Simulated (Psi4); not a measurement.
# wB97X-V/6-31G(d) (spherical functions) run of BGeNH6 (SMILES B[NH][GeH3])

What is the energy change on altering one bond length of BGeNH6 at wB97X-V/6-31G* (spherical functions)? 

The calculation is run with Psi4 1.11.

**1. Starting point**

BGeNH6: 9 atoms, total charge 0, spin state singlet. As SMILES, `B[NH][GeH3]`. Geometry: relaxed at PBE0-D4/def2-TZVP.

Bond lengths: B1–N2 1.392 Å, N2–Ge3 1.854 Å, B1–H4 1.199 Å, B1–H5 1.199 Å, N2–H6 1.010 Å, Ge3–H7 1.538 Å, Ge3–H8 1.530 Å, Ge3–H9 1.538 Å. Some angles: B1–N2–Ge3 126.2°, B1–N2–H6 117.9°, Ge3–N2–H6 115.9°, N2–B1–H4 119.2°, N2–B1–H5 119.6°, N2–Ge3–H7 109.1°, N2–Ge3–H8 106.5°, N2–Ge3–H9 109.1°, H4–B1–H5 121.2°, H7–Ge3–H8 111.5°.

**2. The energy at wB97X-V/6-31G(d) (spherical functions)**

The input, bgeh6n.xyz:

```xyz
9
BGeH6N
B     -0.874000     0.629500    -1.162900
N     -0.023300     0.687100    -0.062700
Ge     0.665200    -0.761400     0.866600
H     -1.217900    -0.440700    -1.581000
H     -1.249100     1.647000    -1.674800
H      0.253900     1.598400     0.272500
H      2.201600    -0.714800     0.804900
H      0.114900    -2.015200     0.184600
H      0.217300    -0.676000     2.335700
```

The input, job.py:

```python
import psi4

psi4.set_memory('2200 MB')
psi4.set_num_threads(1)
psi4.core.set_output_file('run.log', False)

with open('bgeh6n.xyz') as f:
    atoms = ''.join(f.readlines()[2:])
m = psi4.geometry('0 1\n' + atoms + 'symmetry c1\nno_reorient\nno_com')

psi4.set_options(dict(puream=True, e_convergence=1e-09, d_convergence=1e-08, scf_type='pk', dft_radial_points=99, dft_spherical_points=590))

e, wfn = psi4.energy("wb97x-v/6-31G*", return_wfn=True)
print('E =', round(e, 9))
for k, v in sorted(psi4.core.scalar_variables().items()):
    print(f'{k:45s} {v:18.10f}')
```

The run is started by

```
$ python job.py
```

run.log (excerpt; [...] marks lines left out):

```text
[...]
  Running in c1 symmetry.
[...]
  Nuclear repulsion =  177.534512165479441
[...]
  Multiplicity = 1
[...]
  Nalpha       = 25
  Nbeta        = 25
[...]
    Number of basis functions: 72
[...]
   @RKS iter   1: -2158.35659310603569   -2.53395e+00   3.67331e-02 DIIS/ADIIS
[...]
   @RKS iter  11: -2159.73249844229576   -2.04636e-11   8.15453e-09 DIIS
[...]
    Orbital Energies [Eh]
    ---------------------
    Doubly Occupied:
       1A   -398.567176     2A    -49.852248     3A    -44.366691
       4A    -44.366359     5A    -44.366326     6A    -14.417357
       7A     -6.825979     8A     -6.356520     9A     -4.528510
      10A     -4.526960    11A     -4.526741    12A     -1.338763
      13A     -1.336082    14A     -1.335558    15A     -1.333268
      16A     -1.332994    17A     -0.979146    18A     -0.691172
      19A     -0.634286    20A     -0.537484    21A     -0.477749
      22A     -0.468604    23A     -0.450089    24A     -0.403951
      25A     -0.386242
[...]
  @RKS Final Energy: -2159.73249844229576
   => Energetics <=
    Nuclear Repulsion Energy =            177.5345121654794411
    One-Electron Energy =               -3357.9555000253558319
    Two-Electron Energy =                1091.0128111404087576
    DFT Exchange-Correlation Energy =     -70.5285570271185662
    Empirical Dispersion Energy =           0.0000000000000000
    VV10 Nonlocal Energy =                  0.2042353042903645
    Total Energy =                      -2159.7324984422957641
[...]
 Multipole Moments:
 ------------------------------------------------------------------------------------
     Multipole            Electronic (a.u.)      Nuclear  (a.u.)        Total (a.u.)
 ------------------------------------------------------------------------------------
 L = 1.  Multiply by 2.5417464519 to convert [e a0] to [Debye]
 Dipole X            :        -31.8262114           32.2651839            0.4389725
 Dipole Y            :         32.1969390          -32.1421627            0.0547763
 Dipole Z            :        -40.6659035           41.2332571            0.5673537
 Magnitude           :                                                    0.7194355
[...]
```

On the terminal:

```text
E = -2159.732498442
CURRENT ENERGY                                  -2159.7324984423
CURRENT REFERENCE ENERGY                        -2159.7324984423
DD SOLVATION ENERGY                                 0.0000000000
DFT FUNCTIONAL TOTAL ENERGY                     -2159.7324984423
DFT TOTAL ENERGY                                -2159.7324984423
DFT VV10 ENERGY                                     0.2042353043
DFT XC ENERGY                                     -70.5285570271
GRID ELECTRONS ALPHA                               24.9999994215
GRID ELECTRONS BETA                                24.9999994215
GRID ELECTRONS TOTAL                               49.9999988430
NUCLEAR REPULSION ENERGY                          177.5345121655
ONE-ELECTRON ENERGY                             -3357.9555000254
PCM POLARIZATION ENERGY                             0.0000000000
PE ENERGY                                           0.0000000000
SCF ITERATION ENERGY                            -2159.7324984423
SCF ITERATIONS                                     11.0000000000
SCF TOTAL ENERGY                                -2159.7324984423
TWO-ELECTRON ENERGY                              1091.0128111404
XC GRID RADIAL POINTS                              99.0000000000
XC GRID SPHERICAL POINTS                          590.0000000000
XC GRID TOTAL POINTS                           499167.0000000000
```

It took 1.7 min on 1 thread of Intel Xeon 6975P-C (Granite Rapids), shared host; peak memory 1.2 GiB.

**3. The distorted shape**

The input, input.json:

```json
{
  "schema_name": "qcschema_input",
  "schema_version": 1,
  "molecule": {
    "schema_name": "qcschema_molecule",
    "schema_version": 2,
    "symbols": ["B", "N", "Ge", "H", "H", "H", "H", "H", "H"],
    "geometry": [-1.29719116, 0.2281523, -1.7138701, 0.31039885, 0.33700053, 0.36520658, 1.61147529, -2.40026776, 2.12132907, -1.94706797, -1.79423259, -2.50396459, -2.3604569, 3.11237893, -3.16491331, 0.83423094, 2.05910795, 0.99864278, 4.51485051, -2.31220653, 2.00473297, 0.571559, -4.76960638, 0.83253585, 0.76506696, -2.23888515, 4.89752572],
    "molecular_charge": 0,
    "molecular_multiplicity": 1,
    "fix_symmetry": "c1",
    "fix_com": true,
    "fix_orientation": true
  },
  "driver": "energy",
  "model": {
    "method": "wb97x-v",
    "basis": "6-31G*"
  },
  "keywords": {
    "reference": "rks",
    "puream": true,
    "e_convergence": 1e-09,
    "d_convergence": 1e-08,
    "scf_type": "pk",
    "dft_radial_points": 99,
    "dft_spherical_points": 590
  }
}
```

The run is started by

```
$ psi4 --qcschema input.json -n 1 --memory 2200MB
```

stdout (excerpt; [...] marks lines left out):

```text
[...]
  Running in c1 symmetry.
[...]
  Nuclear repulsion =  175.843522406631990
[...]
  Multiplicity = 1
[...]
  Nalpha       = 25
  Nbeta        = 25
[...]
    Number of basis functions: 72
[...]
   @RKS iter   1: -2158.28159088524490   -2.61065e+00   3.67751e-02 DIIS/ADIIS
[...]
   @RKS iter  11: -2159.66539177211325   -2.36469e-11   8.85390e-09 DIIS
[...]
    Orbital Energies [Eh]
    ---------------------
    Doubly Occupied:
       1A   -398.577345     2A    -49.862406     3A    -44.376928
       4A    -44.376487     5A    -44.376435     6A    -14.431589
       7A     -6.884002     8A     -6.366674     9A     -4.538961
      10A     -4.536981    11A     -4.536716    12A     -1.349199
      13A     -1.346236    14A     -1.345645    15A     -1.343316
      16A     -1.343015    17A     -0.993279    18A     -0.699945
      19A     -0.646015    20A     -0.521990    21A     -0.489086
      22A     -0.478141    23A     -0.458880    24A     -0.398611
      25A     -0.355624
[...]
  @RKS Final Energy: -2159.66539177211325
   => Energetics <=
    Nuclear Repulsion Energy =            175.8435224066319904
    One-Electron Energy =               -3354.0409877480442447
    Two-Electron Energy =                1088.7668046338874319
    DFT Exchange-Correlation Energy =     -70.4389515999735210
    Empirical Dispersion Energy =           0.0000000000000000
    VV10 Nonlocal Energy =                  0.2042205353852760
    Total Energy =                      -2159.6653917721132530
[...]
 Multipole Moments:
 ------------------------------------------------------------------------------------
     Multipole            Electronic (a.u.)      Nuclear  (a.u.)        Total (a.u.)
 ------------------------------------------------------------------------------------
 L = 1.  Multiply by 2.5417464519 to convert [e a0] to [Debye]
 Dipole X            :        -48.9905270           49.6322280            0.6417010
 Dipole Y            :         78.8938269          -79.2522469           -0.3584200
 Dipole Z            :        -64.0936831           64.9341852            0.8405021
 Magnitude           :                                                    1.1165522
[...]
```

The result, in JSON:

```text
{
 "driver": "energy",
 "model": {
  "method": "wb97x-v",
  "basis": "6-31G*"
 },
 "success": true,
 "return_result": -2159.6653917721133,
 "properties": {
  "calcinfo_nbasis": 72,
  "calcinfo_nmo": 72,
  "calcinfo_nalpha": 25,
  "calcinfo_nbeta": 25,
  "calcinfo_natom": 9,
  "nuclear_repulsion_energy": 175.843522406632,
  "return_energy": -2159.6653917721133,
  "scf_one_electron_energy": -3354.0409877480442,
  "scf_two_electron_energy": 1088.7668046338874,
  "scf_vv10_energy": 0.20422053538527604,
  "scf_xc_energy": -70.43895159997352,
  "scf_dipole_moment": [0.6417009699640417, -0.3584199509574404, 0.840502094393031],
  "scf_total_energy": -2159.6653917721133,
  "scf_iterations": 11
 }
}
```

Wall time 1.9 min (1 thread of Intel Xeon 6975P-C (Granite Rapids), shared host); peak memory 1.2 GiB.

**4. What came out**

Level: wB97X-V/6-31G* (spherical functions).

| quantity | value |
| --- | --- |
| first shape: total energy | -2159.73250 Eh |
| first shape: dipole moment | 1.83 D |
| first shape: HOMO energy | -10.51 eV |
| first shape: LUMO energy | 2.57 eV |
| first shape: HOMO–LUMO gap | 13.08 eV |
| distorted shape: total energy | -2159.66539 Eh |
| distorted shape: dipole moment | 2.84 D |
| distorted shape: HOMO energy | -9.68 eV |
| distorted shape: LUMO energy | 2.33 eV |
| distorted shape: HOMO–LUMO gap | 12.00 eV |
| energy change with the B1–H5 bond stretched from 1.199 to 1.799 Å | 1.826 eV |

What this shows: With the B1–H5 bond stretched from 1.199 to 1.799 Å the energy rises by 1.83 eV (42 kcal/mol). The first shape isn't relaxed at this level, so the change isn't measured from a minimum.
